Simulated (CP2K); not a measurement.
# CH3AlOS (SMILES [AlH2][O]C=S): MNDOD

What is the vertical electron affinity of CH3AlOS at MNDOD? 

The calculation is run with CP2K 2026.2.

3 further runs of the same task are left out: 1 that didn't finish, 2 set aside as unsound or not needed.

## 1. The system as given

The species is CH3AlOS (7 atoms), meant as a singlet with charge 0. SMILES: `[AlH2][O]C=S`. The shape comes from GFN2-xTB, which is rough for such elements, and wasn't checked as a minimum. This is one conformer, not always the lowest.

Bond lengths: Al1–O2 1.672 Å, O2–C3 1.320 Å, C3–S4 1.612 Å, Al1–H5 1.526 Å, Al1–H6 1.529 Å, C3–H7 1.090 Å. Angles: Al1–O2–C3 174.0°, O2–C3–S4 124.5°, O2–Al1–H5 115.1°, O2–Al1–H6 120.3°, O2–C3–H7 114.6°, S4–C3–H7 120.9°, H5–Al1–H6 124.6°.

## 2. Energy and gradient at MNDOD

qs.inp

```
&GLOBAL
 PROJECT qs
 RUN_TYPE ENERGY_FORCE
 PRINT_LEVEL MEDIUM
&END GLOBAL

&FORCE_EVAL
 METHOD QS
 &DFT
  CHARGE 0
  MULTIPLICITY 1
  &QS
   METHOD MNDOD
   EPS_DEFAULT 1.0E-10
   &SE
    &COULOMB
     CUTOFF [angstrom] 50
     RC_RANGE [angstrom] 0
    &END COULOMB
    &EXCHANGE
     CUTOFF [angstrom] 50
     RC_RANGE [angstrom] 0
    &END EXCHANGE
   &END SE
  &END QS
  # no periodic images
  &POISSON
   PERIODIC NONE
   POISSON_SOLVER ANALYTIC
  &END POISSON
  # SCF settings
  &SCF
   SCF_GUESS ATOMIC
   EPS_SCF 1.0E-07
   MAX_SCF 150
   ADDED_MOS 4
   &DIAGONALIZATION
    ALGORITHM STANDARD
   &END DIAGONALIZATION
   &MIXING
    METHOD DIRECT_P_MIXING
    ALPHA 0.4
   &END MIXING
  &END SCF
  # extra output
  &PRINT
   &MOMENTS
    PERIODIC F
    REFERENCE COM
    MAX_MOMENT 1
   &END MOMENTS
   &MO ON
    ENERGIES T
    OCCUPATION_NUMBERS T
    NDIGITS 6
    &EACH
     QS_SCF 0
    &END EACH
    ADD_LAST NUMERIC
   &END MO
   &HIRSHFELD OFF
   &END HIRSHFELD
  &END PRINT
 &END DFT
 # structure
 &SUBSYS
  # vacuum box
  &CELL
   ABC [angstrom] 14.5 13.3 13.3
   PERIODIC NONE
  &END CELL
  &COORD
   SCALED T
   Al   0.43447552   0.57116278   0.52762857
   O    0.50114655   0.48189887   0.47714511
   C    0.55977552   0.41298759   0.44529549
   S    0.65490034   0.38455677   0.50119398
   H    0.34509966   0.59242744   0.47090000
   H    0.46444586   0.62507180   0.62376842
   H    0.53925621   0.37492820   0.37623158
  &END COORD
 &END SUBSYS
 &PRINT
  &FORCES ON
  &END FORCES
 &END PRINT
&END FORCE_EVAL
```

The run is started by

```sh
$ OMP_NUM_THREADS=1 cp2k.psmp -i qs.inp > qs.out 2>&1
```

Output:

```text
CP2K| version string:                                       CP2K version 2026.2
[...]
 GLOBAL| Method name                                                        CP2K
[...]
 GLOBAL| Run type                                                   ENERGY_FORCE
[...]
                             - Atoms:                                          7
[...]
                             - Spherical basis functions:                     29
[...]
 Number of electrons:                                                         22
[...]
     1 P_Mix/Diag. 0.40E+00    0.0     0.64388640       -21.7598412789 -2.18E+01
[...]
    18 DIIS/Diag.  0.61E-07    0.0     0.00000009       -26.7956398759 -1.78E-14
  *** SCF run converged in    18 steps ***
  Core-core repulsion energy [eV]:                           1133.75522666082679
  Core Hamiltonian energy [eV]:                             -1184.04049685315158
  Two-electron integral energy [eV]:                        -1357.72234430471440
  Electronic energy [eV]:                                   -1862.90166900550867
  Total energy [eV]:                                         -729.14644234468187
  Atomic reference energy [eV]:                               728.32406594256793
  Heat of formation [kcal/mol]:                               -18.96445185932378
[...]
 SE_DIPOLE| Moment [Debye]          1.62451548      -0.11379898       1.30620061
 SE_DIPOLE| Derivative [a.u.]       0.00000000       0.00000000       0.00000000
 ENERGY| Total FORCE_EVAL ( QS ) energy [hartree]            -26.795639875882372
 FORCES| Atomic forces [hartree/bohr]
 FORCES|   Atom     x               y               z               |f|
 FORCES|      1 -4.60778079E-02  5.63608419E-02  3.17307844E-02   7.94137995E-02
 FORCES|      2  1.95389262E-02 -2.57388104E-02 -1.58362238E-02   3.59866917E-02
 FORCES|      3  2.69395565E-03 -7.94305270E-03 -7.86935981E-03   1.15011437E-02
 FORCES|      4  2.23209080E-02 -4.22182754E-03  1.44985586E-02   2.69491180E-02
 FORCES|      5  2.07502965E-02 -1.22564608E-03  1.62583300E-02   2.63895871E-02
 FORCES|      6 -1.13586326E-02 -1.05058359E-02 -2.30516844E-02   2.77627678E-02
 FORCES|      7 -7.86764581E-03 -6.72566924E-03 -1.57304050E-02   1.88302979E-02
 FORCES| Sum    -1.04083409E-15 -4.71844785E-16  1.11022302E-16
 FORCES| Total atomic force                                       1.14817205E-15
[...]
```

Run time: 1.4 s. Hardware: 1 thread of Intel Xeon Platinum 8259CL at 2.50GHz (Skylake/Cascade Lake), shared host; peak memory 0.19 GiB.

## 3. The doublet anion, same level

molecule.inp

```
&global
    project molecule
    run_type ENERGY_FORCE
    print_level MEDIUM
&end

&force_eval
    method QS
    &dft
        charge -1
        multiplicity 2
        uks T
        &qs
            method MNDOD
            eps_default 1.0E-10
            &se
                &coulomb
                    cutoff [angstrom] 50
                    rc_range [angstrom] 0
                &end
                &exchange
                    cutoff [angstrom] 50
                    rc_range [angstrom] 0
                &end
            &end
        &end
        &poisson
            periodic NONE
            poisson_solver ANALYTIC
        &end
        &scf
            scf_guess ATOMIC
            eps_scf 1.0E-07
            max_scf 50
            &ot
                minimizer CG
                preconditioner FULL_ALL
            &end
            &outer_scf
                eps_scf 1.0E-07
                max_scf 8
            &end
        &end
        &print
            &moments
                periodic F
                reference COM
                max_moment 1
            &end
            &mo_cubes
                nlumo 1
                nhomo -1
                write_cube F
            &end
            &hirshfeld OFF
            &end
        &end
    &end
    &subsys
        &cell
            abc 14.5 13.3 13.3
            periodic NONE
        &end
        &coord
            SCALED T
            Al   0.43447552   0.57116278   0.52762857
            O    0.50114655   0.48189887   0.47714511
            C    0.55977552   0.41298759   0.44529549
            S    0.65490034   0.38455677   0.50119398
            H    0.34509966   0.59242744   0.47090000
            H    0.46444586   0.62507180   0.62376842
            H    0.53925621   0.37492820   0.37623158
        &end
    &end
    &print
        &forces ON
        &end
    &end
&end
```

The run is started by

```sh
$ OMP_NUM_THREADS=1 cp2k.psmp molecule.inp > molecule.out
```

Output:

```text
CP2K| version string:                                       CP2K version 2026.2
[...]
 GLOBAL| Method name                                                        CP2K
[...]
 GLOBAL| Run type                                                   ENERGY_FORCE
[...]
                             - Atoms:                                          7
[...]
                             - Spherical basis functions:                     29
[...]
 Number of electrons:                                                         12
[...]
     1 OT CG       0.15E+00    0.0     0.12769152       -23.1284701780 -2.31E+01
[...]
    13 OT CG       0.90E+00    0.0     0.00000010       -26.8377897840 -9.55E-12
  *** SCF run converged in    13 steps ***
  Core-core repulsion energy [eV]:                           1133.75522666082679
  Core Hamiltonian energy [eV]:                             -1215.42279905533815
  Two-electron integral energy [eV]:                        -1297.25165455683327
  Electronic energy [eV]:                                   -1864.04862633375456
  Total energy [eV]:                                         -730.29339967292788
  Atomic reference energy [eV]:                               728.32406594256793
  Heat of formation [kcal/mol]:                               -45.41391828407634
[...]
 SE_DIPOLE| Moment [Debye]          4.08665419      -2.10481497       0.93585968
 SE_DIPOLE| Derivative [a.u.]       0.00000000       0.00000000       0.00000000
 *** WARNING in qs_scf_post_se.F:140 :: Printing of MO cube files not ***
 *** implemented for Semi-Empirical method.                           ***
 ENERGY| Total FORCE_EVAL ( QS ) energy [hartree]            -26.837789783963892
 FORCES| Atomic forces [hartree/bohr]
 FORCES|   Atom     x               y               z               |f|
 FORCES|      1 -1.59525256E-02  2.34739195E-02  1.61026326E-02   3.26313155E-02
 FORCES|      2 -1.76264723E-02  1.38210352E-02  2.10149374E-03   2.24973291E-02
 FORCES|      3 -2.81677141E-02 -1.23970176E-02 -4.11928896E-02   5.14194547E-02
 FORCES|      4  6.90130274E-02 -1.72201406E-02  3.93549933E-02   8.12905080E-02
 FORCES|      5  1.53550893E-02  2.63999298E-03  1.64290887E-02   2.26420690E-02
 FORCES|      6 -1.49991424E-02 -5.23892635E-03 -1.94908475E-02   2.51458497E-02
 FORCES|      7 -7.62226238E-03 -5.07886313E-03 -1.33044713E-02   1.61524825E-02
 FORCES| Sum    -4.99600361E-16 -2.22044605E-16  2.63677968E-16
 FORCES| Total atomic force                                       6.06984677E-16
[...]
```

Wall time 4.2 s (1 thread of Intel Xeon Platinum 8259CL at 2.50GHz (Skylake/Cascade Lake), shared host); peak memory 0.19 GiB.

## 4. Results

At MNDOD:

| quantity | value |
| --- | --- |
| singlet CH3AlOS: total energy | -26.79564 Eh |
| singlet CH3AlOS: dipole moment | 2.09 D |
| singlet CH3AlOS: HOMO energy | -8.99 eV |
| singlet CH3AlOS: LUMO energy | -0.78 eV |
| singlet CH3AlOS: HOMO–LUMO gap | 8.20 eV |
| singlet CH3AlOS: heat of formation at this unrelaxed shape | -19.0 kcal/mol |
| singlet CH3AlOS: largest force on an atom | 4.084 eV/Å |
| doublet anion: total energy | -26.83779 Eh |
| doublet anion: heat of formation at this unrelaxed shape | -45.4 kcal/mol |
| doublet anion: largest force on an atom | 4.180 eV/Å |
| vertical electron affinity (to the doublet anion) | 1.147 eV |

What this shows: At fixed nuclei the extra electron is bound by 1.15 eV (111 kJ/mol). The largest force (singlet CH3AlOS) is 4.08 eV/Å: the shape isn't a stationary point for this species at this level. A minimal valence basis can't be trusted even for the sign of an electron affinity.
